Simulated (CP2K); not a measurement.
**SiHSClF (SMILES F[Si](S)Cl): AM1**

What is the energy difference between two shapes of SiHSClF at AM1? The job is set up through an ASE script.

The results are computed with CP2K 2026.2.

4 further runs of the same task are left out: 4 set aside as unsound or not needed.

**1. The structure to begin with**

The species is SiHSClF (5 atoms), meant as a doublet with charge 0. SMILES: `F[Si](S)Cl`. The coordinates come from a PBE0-D4/def2-TZVP relaxation. This is one conformer, not always the lowest.

Bond lengths: F1–Si2 1.595 Å, Si2–S3 2.126 Å, Si2–Cl4 2.048 Å, S3–H5 1.348 Å. Angles: F1–Si2–S3 109.9°, F1–Si2–Cl4 105.6°, S3–Si2–Cl4 112.7°, Si2–S3–H5 93.2°.

**2. Energy and forces at AM1**

Contents of molecule.xyz:

```xyz
5

F      1.365900     0.779800    -0.805000
Si     0.179200    -0.285900    -0.810900
S     -1.537100     0.537800     0.134500
Cl     0.909900    -1.928000     0.170400
H     -0.867900     0.822600     1.269700
```

Contents of job.py:

```python
import numpy as np
from ase.io import read
from ase.calculators.cp2k import CP2K

atoms = read("molecule.xyz")
atoms.set_cell([18.9, 18.8, 18.1])
atoms.center()
inp = """
&FORCE_EVAL
  METHOD Quickstep
  &DFT
    MULTIPLICITY 2
    LSD T
    &QS
      METHOD AM1
      EPS_DEFAULT 1.0E-10
      &SE
        &COULOMB
          CUTOFF [angstrom] 50
          RC_RANGE [angstrom] 0
        &END COULOMB
        &EXCHANGE
          CUTOFF [angstrom] 50
          RC_RANGE [angstrom] 0
        &END EXCHANGE
      &END SE
    &END QS
    &POISSON
      PERIODIC NONE
      POISSON_SOLVER ANALYTIC
    &END POISSON
    &SCF
      SCF_GUESS ATOMIC
      EPS_SCF 1.0E-07
      MAX_SCF 30
      &OT
        MINIMIZER DIIS
        PRECONDITIONER FULL_SINGLE_INVERSE
      &END OT
      &OUTER_SCF
        EPS_SCF 1.0E-07
        MAX_SCF 10
      &END OUTER_SCF
    &END SCF
    &PRINT
      &MOMENTS
        PERIODIC F
        REFERENCE COM
        MAX_MOMENT 1
      &END MOMENTS
      &MO_CUBES
        NLUMO 3
        NHOMO -1
        WRITE_CUBE F
      &END MO_CUBES
      &HIRSHFELD OFF
      &END HIRSHFELD
    &END PRINT
  &END DFT
  &SUBSYS
  &END SUBSYS
&END FORCE_EVAL
"""
calculator = CP2K(command="cp2k.psmp -s", label="run", inp=inp, basis_set=None, basis_set_file=None, potential_file=None, pseudo_potential=None, xc=None, cutoff=None, max_scf=None, charge=None, uks=False,
            force_eval_method=None, print_level="LOW", poisson_solver=None, stress_tensor=False)
atoms.calc = calculator
print("E / eV:", round(atoms.get_potential_energy(), 6))
forces = atoms.get_forces()
print(np.array2string(forces, precision=5, suppress_small=True))
print("largest force / (eV/A): %.4f" % np.linalg.norm(forces, axis=1).max())
```

On the command line:

```
$ OMP_NUM_THREADS=1 python job.py
```

The log of the run:

```text
E / eV: -1153.610739
[[ 0.92039  0.79746 -0.35335]
 [ 0.94592 -1.2166  -0.56805]
 [-1.45957  0.61067  0.9687 ]
 [-0.06384 -0.33495 -0.06647]
 [-0.3429   0.14342  0.01916]]
largest force / (eV/A): 1.8552
```

run.out:

```text
CP2K| version string:                                       CP2K version 2026.2
 CP2K| Input file name                                                   run.inp

 GLOBAL| Basis set file name                                           BASIS_SET
 GLOBAL| Potential file name                                           POTENTIAL
 GLOBAL| Coordinate file name                                      __STD_INPUT__
 GLOBAL| Method name                                                        CP2K
 GLOBAL| Project name                                                        run
 GLOBAL| Run type                                                   ENERGY_FORCE
 GLOBAL| FFT library                                                       FFTW3
 GLOBAL| Diagonalization library                                       ScaLAPACK
 GLOBAL| Global print level                                                  LOW
 GLOBAL| Total number of message passing processes                             1
 GLOBAL| Number of threads for this process                                    1
 GLOBAL| CPU model name                                            AMD EPYC 7B13

 GENERATE|  Preliminary Number of Bonds generated:                             0
 GENERATE|  Achieved consistency in connectivity generation.

[... 6 lines left out ...]
 *** WARNING in qs_kind_types.F:2264 :: Information provided in the input ***
[... 83 lines left out ...]
  Step     Update method      Time    Convergence         Total energy    Change
[... 19 lines left out ...]
  outer SCF iter =    1 RMS gradient =   0.19E-02 energy =        -42.3882374697
[... 31 lines left out ...]
  Heat of formation [kcal/mol]:                              -117.05815599799462
[... 23 lines left out ...]
  *** SCF run converged in    12 steps ***
[... 11 lines left out ...]
  outer SCF iter =    3 RMS gradient =   0.89E-07 energy =        -42.3944164178
[... 3 lines left out ...]
 SE_DIPOLE| Moment [a.u.]          -0.28586802      -0.08045701       0.24895779
[... 3 lines left out ...]
 *** WARNING in qs_scf_post_se.F:140 :: Printing of MO cube files not ***
[... 28 lines left out ...]
 -------------------------------------------------------------------------------
```

Wall time 2.9 s (1 thread of AMD EPYC 7B13 (Zen 3), shared host); peak memory 0.19 GiB.

**3. The distorted shape**

Contents of molecule.xyz:

```xyz
5

F      1.504235     0.920511    -0.815344
Si     0.094569    -0.465314    -0.806568
S     -1.598343     0.624002     0.114609
Cl     0.855007    -1.857911     0.277947
H     -0.864397     0.779010     1.255515
```

Contents of calc.py:

```python
import numpy as np
from ase.io import read
from ase.calculators.cp2k import CP2K

atoms = read("molecule.xyz")
atoms.set_cell([19.1, 18.8, 18.1])
atoms.center()
cp2k_input = """
&FORCE_EVAL
    METHOD Quickstep
    &DFT
        MULTIPLICITY 2
        SPIN_POLARIZED T
        # Quickstep
        &QS
            METHOD AM1
            EPS_DEFAULT 1.0E-10
            &SE
                &COULOMB
                    CUTOFF [angstrom] 50
                    RC_RANGE [angstrom] 0
                &END COULOMB
                &EXCHANGE
                    CUTOFF [angstrom] 50
                    RC_RANGE [angstrom] 0
                &END EXCHANGE
            &END SE
        &END QS
        &POISSON
            PERIODIC NONE
            POISSON_SOLVER ANALYTIC
        &END POISSON
        # self-consistent field
        &SCF
            SCF_GUESS ATOMIC
            EPS_SCF 1.0E-07
            MAX_SCF 30
            &OT
                MINIMIZER DIIS
                PRECONDITIONER FULL_SINGLE_INVERSE
            &END OT
            &OUTER_SCF
                EPS_SCF 1.0E-07
                MAX_SCF 10
            &END OUTER_SCF
        &END SCF
        # extra output
        &PRINT
            &MOMENTS
                PERIODIC F
                REFERENCE COM
                MAX_MOMENT 1
            &END MOMENTS
            &MO_CUBES
                NLUMO 3
                NHOMO -1
                WRITE_CUBE F
            &END MO_CUBES
            &HIRSHFELD OFF
            &END HIRSHFELD
        &END PRINT
    &END DFT
    # atoms, cell and kinds
    &SUBSYS
    &END SUBSYS
&END FORCE_EVAL
"""
calc = CP2K(command="cp2k.psmp -s", label="qs", inp=cp2k_input, basis_set=None, basis_set_file=None, potential_file=None, pseudo_potential=None, xc=None, cutoff=None, max_scf=None, charge=None, uks=False,
            force_eval_method=None, print_level="LOW", poisson_solver=None, stress_tensor=False)
atoms.calc = calc
print("E / eV:", round(atoms.get_potential_energy(), 6))
forces = atoms.get_forces()
print(np.array2string(forces, precision=5, suppress_small=True))
print("largest force / (eV/A): %.4f" % np.linalg.norm(forces, axis=1).max())
```

On the command line:

```
$ OMP_NUM_THREADS=1 python calc.py
```

The log of the run:

```text
E / eV: -1151.796831
[[-4.26692 -4.33782 -0.19698]
 [ 4.58477  5.22493 -0.96833]
 [-0.37698  0.19108  0.66675]
 [ 0.52542 -1.29775  0.68803]
 [-0.46629  0.21957 -0.18947]]
largest force / (eV/A): 7.0184
```

qs.out:

```text
CP2K| version string:                                       CP2K version 2026.2
 CP2K| Input file name                                                    qs.inp

 GLOBAL| Basis set file name                                           BASIS_SET
 GLOBAL| Potential file name                                           POTENTIAL
 GLOBAL| Coordinate file name                                      __STD_INPUT__
 GLOBAL| Method name                                                        CP2K
 GLOBAL| Project name                                                         qs
 GLOBAL| Run type                                                   ENERGY_FORCE
 GLOBAL| FFT library                                                       FFTW3
 GLOBAL| Diagonalization library                                       ScaLAPACK
 GLOBAL| Global print level                                                  LOW
 GLOBAL| Total number of message passing processes                             1
 GLOBAL| Number of threads for this process                                    1
 GLOBAL| CPU model name                                            AMD EPYC 7B13

 GENERATE|  Preliminary Number of Bonds generated:                             0
 GENERATE|  Achieved consistency in connectivity generation.

[... 6 lines left out ...]
 *** WARNING in qs_kind_types.F:2264 :: Information provided in the input ***
[... 83 lines left out ...]
  Step     Update method      Time    Convergence         Total energy    Change
[... 19 lines left out ...]
  outer SCF iter =    1 RMS gradient =   0.20E-02 energy =        -42.3217499644
[... 31 lines left out ...]
  Heat of formation [kcal/mol]:                               -75.22840293469868
[... 23 lines left out ...]
  *** SCF run converged in    18 steps ***
[... 11 lines left out ...]
  outer SCF iter =    3 RMS gradient =   0.94E-07 energy =        -42.3277565241
[... 3 lines left out ...]
 SE_DIPOLE| Moment [a.u.]           0.11262830       0.78684922       0.07936756
[... 3 lines left out ...]
 *** WARNING in qs_scf_post_se.F:140 :: Printing of MO cube files not ***
[... 28 lines left out ...]
 -------------------------------------------------------------------------------
```

Run time: 2.9 s. Hardware: 1 thread of AMD EPYC 7B13 (Zen 3), shared host; peak memory 0.19 GiB.

**4. Summary of results**

At AM1:

| quantity | value |
| --- | --- |
| first shape: total energy | -42.39442 Eh |
| first shape: dipole moment | 0.98 D |
| first shape: heat of formation | -117.1 kcal/mol |
| distorted shape: total energy | -42.32776 Eh |
| distorted shape: dipole moment | 2.03 D |
| distorted shape: heat of formation | -75.2 kcal/mol |
| energy change with the atoms displaced | 1.814 eV |

With the atoms displaced the energy rises by 1.81 eV (175 kJ/mol). The first shape isn't relaxed at this level, so the change isn't measured from a minimum.
